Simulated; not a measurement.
# Hg2Ge: response at fixed volumes

Aim: for Hg2Ge, find the volume at zero pressure and see how it responds at chosen volumes.

Method: DFT PBEsol, scalar-relativistic, plane waves, PAW.

## 1. The system as given

Symmetry: Fm-3m, No. 225, cubic system. Conventional cell: a = 6.735 Å, b = 6.735 Å, c = 6.735 Å, α = 90.00°, β = 90.00°, γ = 90.00°. Ge (site symmetry m-3m) has 8 Hg at 2.92 Å in its first shell of neighbours. Hg (site symmetry -43m) is surrounded by 4 Ge at 2.92 Å.

Coordinates:

```cif
data_structure
_symmetry_space_group_name_H-M 'Fm-3m'
_symmetry_Int_Tables_number 225
_cell_length_a 6.7354
_cell_length_b 6.7354
_cell_length_c 6.7354
_cell_angle_alpha 90.000
_cell_angle_beta 90.000
_cell_angle_gamma 90.000
_cell_volume 305.55
loop_
_atom_site_label
_atom_site_type_symbol
_atom_site_symmetry_multiplicity
_atom_site_Wyckoff_symbol
_atom_site_fract_x
_atom_site_fract_y
_atom_site_fract_z
_atom_site_occupancy
Ge1 Ge 4 a 0.00000 0.00000 0.00000 1
Hg1 Hg 8 c 0.25000 0.75000 0.75000 1
```

This is a trial structure built by rule; it need not be a known or stable form of this composition.

This is a trial structure, the antifluorite prototype, and another one may lie lower.

## 2. Seeking zero pressure, try 1

The input, input.yaml:

```yaml
crystal:
  lattice:
    - [0.0, 3.3676841202, 3.3676841202]
    - [3.3676841202, 0.0, 3.3676841202]
    - [3.3676841202, 3.3676841202, 0.0]
  atoms:
    - { symbol: Ge, position: [0.0, 0.0, 0.0] }
    - { symbol: Hg, position: [0.25, 0.25, 0.25] }
    - { symbol: Hg, position: [0.75, 0.75, 0.75] }
basis:
  ecutwfc: 420
kpoints:
  mp_grid: { grid: [4, 4, 4] }
hamiltonian:
  xc: pbesol
scf:
  occupations: { method: gaussian, width: 0.05 }
output:
  forces: true
  stress: true
  eigenvalues: true
```

The run is started by

```console
$ dft run input.yaml --threads 1 --pin off --max-ram 1228MiB --backend cpu --events-out ev --progress --plain --runs-dir out
```

What it wrote, cut to the lines that bear on the results:

```text
[...]
SCF converged after 7 iterations
Free energy (F): -31588.828423 eV
[...]
E sigma→0 (E₀):  -31588.825143 eV
Entropy (-TS):   -0.006561 eV (-2.187 meV/atom)
Fermi energy:    11.413358 eV
[...]
--- Forces (eV/Å), atoms counted from 1 ---
  atom   1  Ge    -0.00000000     0.00000000    -0.00000000
  atom   2  Hg     0.00000000     0.00000000     0.00000000
  atom   3  Hg     0.00000000     0.00000000     0.00000000
[...]
--- Stress (GPa, compression-positive) ---
       -2.856042       0.000000       0.000000
       -0.000000      -2.856042       0.000000
        0.000000       0.000000      -2.856042
  P = ⅓ Tr σ = -2.8560 GPa (-28.560 kbar)
--- Band table (eV; the first three rows and the last of 8) ---
[...]
```

Run time: 1 s. Hardware: 1 thread of Intel Xeon Platinum 8559C (Emerald Rapids), shared host; peak memory 0.37 GiB.

## 3. Coarse point 2 of the search for the rest volume

input.yaml: that of step 2 with these lines changed.

```diff
@@ -2,5 +2,5 @@
   lattice:
-    - [0.0, 3.3676841202, 3.3676841202]
-    - [3.3676841202, 0.0, 3.3676841202]
-    - [3.3676841202, 3.3676841202, 0.0]
+    - [0.0, 3.3407519603, 3.3407519603]
+    - [3.3407519603, 0.0, 3.3407519603]
+    - [3.3407519603, 3.3407519603, 0.0]
   atoms:
```

The run is started by

```console
$ dft run input.yaml --threads 1 --pin off --max-ram 1228MiB --backend cpu --events-out ev --progress --plain --runs-dir out
```

What it wrote, cut to the lines that bear on the results:

```text
[...]
SCF converged after 7 iterations
Free energy (F): -31588.855591 eV
[...]
E sigma→0 (E₀):  -31588.852463 eV
Entropy (-TS):   -0.006256 eV (-2.085 meV/atom)
Fermi energy:    11.821925 eV
[...]
--- Forces (eV/Å), atoms counted from 1 ---
  atom   1  Ge    -0.00000000     0.00000000     0.00000000
  atom   2  Hg    -0.00000000     0.00000000     0.00000000
  atom   3  Hg    -0.00000000     0.00000000     0.00000000
[...]
--- Stress (GPa, compression-positive) ---
       -1.902257       0.000000       0.000000
       -0.000000      -1.902257       0.000000
        0.000000       0.000000      -1.902257
  P = ⅓ Tr σ = -1.9023 GPa (-19.023 kbar)
--- Band table (eV; the first three rows and the last of 8) ---
[...]
```

Wall time 1 s (1 thread of Intel Xeon Platinum 8559C (Emerald Rapids), shared host); peak memory 0.37 GiB.

## 4. Coarse point 3 of the search for the rest volume

input.yaml: that of step 3 with these lines changed.

```diff
@@ -2,5 +2,5 @@
   lattice:
-    - [0.0, 3.3407519603, 3.3407519603]
-    - [3.3407519603, 0.0, 3.3407519603]
-    - [3.3407519603, 3.3407519603, 0.0]
+    - [0.0, 3.2949457721, 3.2949457721]
+    - [3.2949457721, 0.0, 3.2949457721]
+    - [3.2949457721, 3.2949457721, 0.0]
   atoms:
```

The run is started by

```console
$ dft run input.yaml --threads 1 --pin off --max-ram 1228MiB --backend cpu --events-out ev --progress --plain --runs-dir out
```

What it wrote, cut to the lines that bear on the results:

```text
[...]
SCF converged after 7 iterations
Free energy (F): -31588.873596 eV
[...]
E sigma→0 (E₀):  -31588.870787 eV
Entropy (-TS):   -0.005618 eV (-1.873 meV/atom)
Fermi energy:    12.551366 eV
[...]
--- Forces (eV/Å), atoms counted from 1 ---
  atom   1  Ge    -0.00000000     0.00000000     0.00000000
  atom   2  Hg    -0.00000000     0.00000000     0.00000000
  atom   3  Hg    -0.00000000     0.00000000     0.00000000
[...]
--- Stress (GPa, compression-positive) ---
        0.086281       0.000000       0.000000
        0.000000       0.086281       0.000000
        0.000000      -0.000000       0.086281
  P = ⅓ Tr σ = 0.0863 GPa (0.863 kbar)
--- Band table (eV; the first three rows and the last of 8) ---
[...]
```

It took 1.1 s on 1 thread of Intel Xeon Platinum 8559C (Emerald Rapids), shared host; peak memory 0.37 GiB.

Symmetry fixes shape and atoms, so only the volume is sought, on a coarse mesh:

| try | volume (Å³/atom) | pressure (GPa) |
| --- | --- | --- |
| 1 | 25.463 | -2.86 |
| 2 | 24.857 | -1.90 |
| 3 | 23.848 | 0.09 |

## 5. Single point at 1.000 V0

The input, input.yaml:

```yaml
crystal:
  lattice:
    - [0.0, 3.2949, 3.2949]
    - [3.2949, 0.0, 3.2949]
    - [3.2949, 3.2949, 0.0]
  atoms:
    - { symbol: Ge, position: [0.0, 0.0, 0.0] }
    - { symbol: Hg, position: [0.25, 0.25, 0.25] }
    - { symbol: Hg, position: [0.75, 0.75, 0.75] }
basis:
  ecutwfc: 420
kpoints:
  mp_grid: { grid: [12, 12, 12] }
hamiltonian:
  xc: pbesol
scf:
  occupations: { method: fermi_dirac, width: 0.15 }
output:
  forces: true
  stress: true
  eigenvalues: true
```

The run is started by

```console
$ dft run input.yaml --threads 1 --pin off --max-ram 1228MiB --backend cpu --events-out ev --progress --plain --runs-dir out
```

What it wrote, cut to the lines that bear on the results:

```text
Warning: RAYON_NUM_THREADS=1 ignored (pool sized by the plan → 1); use --threads N
band count auto-derived: 34 (N_el = 54.0; filled up to band 27; 33 by the electrons, moments and atoms)
[...]
Pseudopotentials: kind: paw
Pseudopotential: Ge, paw, valence charge 14, recommended cutoff 420 eV (normal), Ge.paw
Pseudopotential: Hg, paw, valence charge 20, recommended cutoff 420 eV (normal), Hg.paw
Functional definition: PBEsol
[...]
Crystal: 3 atoms, lattice volume = 71.541 Å³
Basis set: ecut = 420 eV, 1411 PW (Γ), exchange–correlation on 64×64×64 points (8 copies of the dense FFT grid, shifted against one another)
Bands: 34, of which v1, the nominal top of the filled ones, is band 27 counted from 1 (26 counted from 0)
Symmetry: 48 space group operations
Space group: Fm-3m (ITA 225), of the structure as read, at distance tolerance 4.2e-5 Å
k-points: 72 of 1728
[...]
SCF iter   1: F=—  HF=-31589.085729 eV  |F-HF|=—  |Δ(HF+E_count)|=         —  Δρ=3.45e-3  dr2=1.16e-2  ethr=1.77e-3  ⟨swp⟩=5.5  Hψ=9007  notcnv=0  defer=1
[...]
SCF iter   6: F=-31589.082701 eV  HF=-31589.082701 eV  |F-HF|=4.31e-9  |Δ(HF+E_count)|=   5.73e-9  Δρ=4.91e-6  dr2=8.38e-9  ethr=1.85e-10  ⟨swp⟩=6.8  Hψ=10211  notcnv=0
[...]
SCF converged after 6 iterations
Free energy (F): -31589.082701 eV
[...]
E sigma→0 (E₀):  -31589.040111 eV
Entropy (-TS):   -0.085180 eV (-28.393 meV/atom)
Fermi energy:    12.416828 eV
[...]
--- Forces (eV/Å), atoms counted from 1 ---
  atom   1  Ge    -0.00000000    -0.00000000     0.00000000
  atom   2  Hg     0.00000000    -0.00000000     0.00000000
  atom   3  Hg    -0.00000000    -0.00000000     0.00000000
[...]
--- Stress (GPa, compression-positive) ---
       -0.303481       0.000000      -0.000000
       -0.000000      -0.303481       0.000000
        0.000000       0.000000      -0.303481
  P = ⅓ Tr σ = -0.3035 GPa (-3.035 kbar)
--- Band table (eV; the first three rows and the last of 72) ---
[...]
```

It took 4.3 s on 1 thread of Intel Xeon Platinum 8559C (Emerald Rapids), shared host; peak memory 0.47 GiB.

## 6. Phonons at Γ at 1.000 V0

input.yaml: that of step 5 with these lines changed.

```diff
@@ -18,4 +18,5 @@
 output:
-  forces: true
-  stress: true
   eigenvalues: true
+phonons:
+  method: dfpt
+  eigenvectors: true
```

The run is started by

```console
$ dft run input.yaml --threads 1 --pin off --max-ram 1228MiB --backend cpu --events-out ev --progress --plain --runs-dir out
```

What it wrote:

```text
Warning: RAYON_NUM_THREADS=1 ignored (pool sized by the plan → 1); use --threads N
band count auto-derived: 34 (N_el = 54.0; filled up to band 27; 33 by the electrons, moments and atoms)
zone centre: on kpoints.mp_grid the ground state, and the responses unless they are solved on pairs of k-points, stand on 163 of the mesh's 1728 k-points, reduced under 8 symmetry operations, with k and −k counted as one. Each operation leaves every solved displacement unchanged or reverses it
Engine: dft, x86_64-unknown-linux-gnu
[... 4 set-up lines as earlier in the session ...]
  exchange = pbesol_x
  correlation = pbesol_c
Crystal: 3 atoms, lattice volume = 71.541 Å³
Basis set: ecut = 420 eV, 1411 PW (Γ), exchange–correlation on 64×64×64 points (8 copies of the dense FFT grid, shifted against one another)
Bands: 34, of which v1, the nominal top of the filled ones, is band 27 counted from 1 (26 counted from 0)
[... 1 set-up line as earlier in the session ...]
k-points: 163 of 1728 (irreducible under 8 space group operations, time reversal used)
Non-local potential: Ge, projectors of the file, l = 0: 2, l = 1: 2, l = 2: 3, l = 3: 1
Non-local potential: Hg, projectors of the file, l = 0: 3, l = 1: 2, l = 2: 2, l = 3: 1
PAW form: soft (Blöchl's): semilocal exchange-correlation on the pseudo side does not see the compensation charge
PAW frozen core: Ge, regenerated for the run's functional, and the local potential with it (the file was generated under x = pbe(κ = 0.804, μ = 0.2195149727645171), c = pbe(β = 0.06672455060314922))
PAW frozen core: Hg, regenerated for the run's functional, and the local potential with it (the file was generated under x = pbe(κ = 0.804, μ = 0.2195149727645171), c = pbe(β = 0.06672455060314922))
PAW one-centre angular grid: Ge, 590 points (default); XC on 64 Gauss nodes
PAW one-centre angular grid: Hg, 590 points (default); XC on 64 Gauss nodes
Initial density: superposition of atomic densities (neutral atoms: chi_scale 0, normalization atom), corrected by the library's trained network
Initial wavefunctions: pseudopotential atomic-orbital guess
Functional: x = pbesol(κ = 0.804, μ = 0.12345679012345678), c = pbesol(β = 0.046)
SCF iter   1: F=—  HF=-31589.085749 eV  |F-HF|=—  |Δ(HF+E_count)|=         —  Δρ=3.45e-3  dr2=1.16e-2  ethr=1.77e-3  ⟨swp⟩=5.5  Hψ=20445  notcnv=0  defer=2
preconditioner: auto → LDOS  [metal: Δε(μ)=0.037 eV  Ē_g=16.245 eV  σ=0.150 eV  W_gap=0.06  n_scr=14 (ndim 8)  ℏωp=27.1 eV  f_vac=0.080  D(μ)=1.14/eV (n_scr^D=8)  β→1.0]
SCF iter   2: F=—  HF=-31589.085550 eV  |F-HF|=—  |Δ(HF+E_count)|=   1.99e-4  Δρ=3.34e-3  dr2=6.61e-3  ethr=2.15e-5  ⟨swp⟩=2.0  Hψ=10951  notcnv=0  defer=9
SCF iter   3: F=—  HF=-31589.082764 eV  |F-HF|=—  |Δ(HF+E_count)|=   2.79e-3  Δρ=4.60e-4  dr2=2.01e-4  ethr=1.22e-5  ⟨swp⟩=2.1  Hψ=9087  notcnv=0  defer=9
SCF iter   4: F=—  HF=-31589.082709 eV  |F-HF|=—  |Δ(HF+E_count)|=   5.54e-5  Δρ=1.12e-4  dr2=7.59e-6  ethr=3.72e-7  ⟨swp⟩=2.0  Hψ=8611  notcnv=0  defer=9
SCF iter   5: F=—  HF=-31589.082698 eV  |F-HF|=—  |Δ(HF+E_count)|=   1.05e-5  Δρ=3.01e-5  dr2=4.92e-7  ethr=1.41e-8  ⟨swp⟩=2.0  Hψ=8582  notcnv=0  defer=9
SCF iter   6: F=—  HF=-31589.082701 eV  |F-HF|=—  |Δ(HF+E_count)|=   2.74e-6  Δρ=4.93e-6  dr2=8.42e-9  ethr=9.11e-10  ⟨swp⟩=2.0  Hψ=8622  notcnv=0  defer=9
SCF iter   7: F=—  HF=-31589.082701 eV  |F-HF|=—  |Δ(HF+E_count)|=   7.10e-9  Δρ=4.81e-7  dr2=1.24e-10  ethr=1.56e-11  ⟨swp⟩=2.0  Hψ=8701  notcnv=0  defer=9
SCF iter   8: F=-31589.082701 eV  HF=-31589.082701 eV  |F-HF|=0.00e0  |Δ(HF+E_count)|=  1.24e-10  Δρ=5.51e-8  dr2=1.42e-12  ethr=1.00e-12  ⟨swp⟩=7.3  Hψ=23829  notcnv=0
SCF 1 converged in 8 iterations: F = -31589.082701 eV  dr2 = 1.42e-12
DFPT response loops at Γ: preconditioner auto → Kerker (q_TF=auto, 2.603 Å⁻¹) (partly filled bands, converged f_vac=0.079); β = 1.00, the filter's whole step (`scf.mixing.beta` (0.50) is not read by the response loops under this deck's `scf.mixing.preconditioner`; to damp them name `kerker` or `kerker_dos`, under which they read `scf.mixing.beta`, and type it under 1.00, their step now; both keys bind the ground state too); Broyden in place of MSR1
the run's response loops start from zero, take more passes and end by a threshold: the memory limit or budget leaves too little room for the subspace of the ground state's own states beside the solves, or none could be made (phonons.method)
SCF converged after 8 iterations
Free energy (F): -31589.082701 eV
Harris-Foulkes:  -31589.082701 eV  (|F-HF|=0.00e0)
Internal energy: -31588.997521 eV  (E = F + TS)
E sigma→0 (E₀):  -31589.040111 eV
Entropy (-TS):   -0.085180 eV (-28.393 meV/atom)
Fermi energy:    12.416803 eV
--- Per-component energies (eV) ---
  E_band       = -981.703793
  E_kinetic    = 1318.591900
  E_local      = -7843.562946  (includes V_loc(G=0)·N_el)
  E_nonlocal   = 568.497525
  E_hartree    = 3379.247402
  E_xc         = -513.191312
  E_vxc        = -588.449985  (∫ρ·V_xc dr)
  E_paw        = -21577.107752  (= ΣΔE_a)
  E_vpaw       = -1195.277276  (= ΣTr[D̂ρ^β])
  E_aug_tail   = 0.002101  (compensation charges beyond the density's cutoff)
  E_ewald      = -6923.049679
  E_core_change = 1.575239  (= ΣΔE_core)
  E_smearing   = -0.085180  (= −TS)
  E_closure    = 0.000000  (closes the sum)
  Σ components = -31589.082701   (vs F -31589.082701, Δ=0.00e0)
--- Band table (eV; the first three rows and the last of 163) ---
  k-point 0: bands = ["-102.8026", "-102.8018", "-51.1914", "-51.1914", "-51.1914", "-51.1798", "-51.1798", "-51.1798", "-12.4383", "-12.4383", "-12.4383", "-12.4268", "-12.4268", "1.4657", "4.5157", "4.5157", "4.5157", "4.5746", "4.5746", "5.7713", "5.7713", "5.7713", "6.2385", "6.2385", "11.0348", "13.3827", "13.7446", "13.7446", "13.7446", "14.6329", "14.6329", "14.6329", "20.0216", "20.0216"]
  k-point 1: bands = ["-102.8026", "-102.8019", "-51.1912", "-51.1912", "-51.1912", "-51.1800", "-51.1800", "-51.1800", "-12.4383", "-12.4383", "-12.4383", "-12.4268", "-12.4268", "1.5231", "4.5271", "4.5271", "4.5293", "4.6067", "4.6067", "5.7506", "5.7563", "5.7563", "6.2009", "6.2009", "10.8413", "12.5020", "13.5222", "13.5222", "13.8528", "14.9101", "14.9101", "15.7306", "19.7075", "19.8211"]
  k-point 2: bands = ["-102.8025", "-102.8019", "-51.1907", "-51.1906", "-51.1906", "-51.1806", "-51.1806", "-51.1806", "-12.4385", "-12.4382", "-12.4382", "-12.4267", "-12.4267", "1.6873", "4.5711", "4.5711", "4.5780", "4.6905", "4.6905", "5.6932", "5.7115", "5.7115", "6.0937", "6.0937", "10.1574", "11.5452", "13.1733", "13.1733", "14.4398", "15.3823", "15.3823", "16.9283", "19.5377", "19.5377"]
  k-point 162: bands = ["-102.8022", "-102.8022", "-51.1930", "-51.1929", "-51.1857", "-51.1857", "-51.1784", "-51.1784", "-12.4389", "-12.4389", "-12.4377", "-12.4266", "-12.4260", "2.7643", "4.7008", "4.7008", "4.9324", "5.2244", "5.2244", "5.4682", "5.4682", "5.5881", "5.6359", "6.5878", "7.9038", "7.9038", "9.4472", "15.0015", "15.0015", "16.0042", "16.9976", "21.0815", "21.0815", "21.9754"]
--- Phonons (Γ-DFPT): 2 representative perturbations + reference, on 163 of 1728 k-points (Σ response iterations 15) ---
  k mesh reduced under 8 symmetry operations, with k and −k counted as one. Each operation leaves every solved displacement unchanged or reverses it
  ASR residual: 1.392e-5 → 0.000e0 eV/Å²; symmetrization residual: 4.056e-5 eV/Å²
  ASR residual per site (eV/Å²): 2.19e-6 1.39e-5 1.39e-5
  Γ frequencies (cm⁻¹): 0.00 0.00 0.00 63.86 63.86 63.86 86.38 86.38 86.38
  non-analytic LO–TO correction: not included (Born effective charges unavailable; polar crystals: no LO–TO splitting at Γ)
```

Wall time 1.7 min (1 thread of Intel Xeon Platinum 8559C (Emerald Rapids), shared host); peak memory 1 GiB.

Optical levels at the zone centre, without the three acoustic modes (i: imaginary):

| cm⁻¹ | THz | modes |
| --- | --- | --- |
| 64 | 1.91 | 3 |
| 86 | 2.59 | 3 |

Displacements in the lowest optical mode (64 cm⁻¹), eigenvector over the root of the mass, scaled so that the longest move is 1. It is one member of a degenerate level, so its direction within the level is arbitrary.

| atom | x | y | z |
| --- | --- | --- | --- |
| Ge1 | 0.00 | 0.00 | 0.00 |
| Hg2 | 0.42 | 0.49 | -0.76 |
| Hg3 | -0.42 | -0.49 | 0.76 |

Displacements in the highest mode (86 cm⁻¹), eigenvector over the root of the mass, scaled so that the longest move is 1. It is one member of a degenerate level, so its direction within the level is arbitrary.

| atom | x | y | z |
| --- | --- | --- | --- |
| Ge1 | 0.00 | 0.00 | 1.00 |
| Hg2 | 0.00 | 0.00 | -0.18 |
| Hg3 | 0.00 | 0.00 | -0.18 |

## 7. What came out

```
                                            quantity                     value
reference volume V0, last point of the coarse search  23.85 Å³/atom at 0.1 GPa
                           pressure, gap at 1.000 V0    -0.3 GPa, none (metal)
                                  optical modes at Γ             64 to 86 cm⁻¹
```

All optical modes at Γ are real, so no distortion that keeps the cell lowers the energy to second order; that says nothing of other wave vectors. The runs treat Hg without spin-orbit coupling. For a metal these values are sensitive to the k mesh.
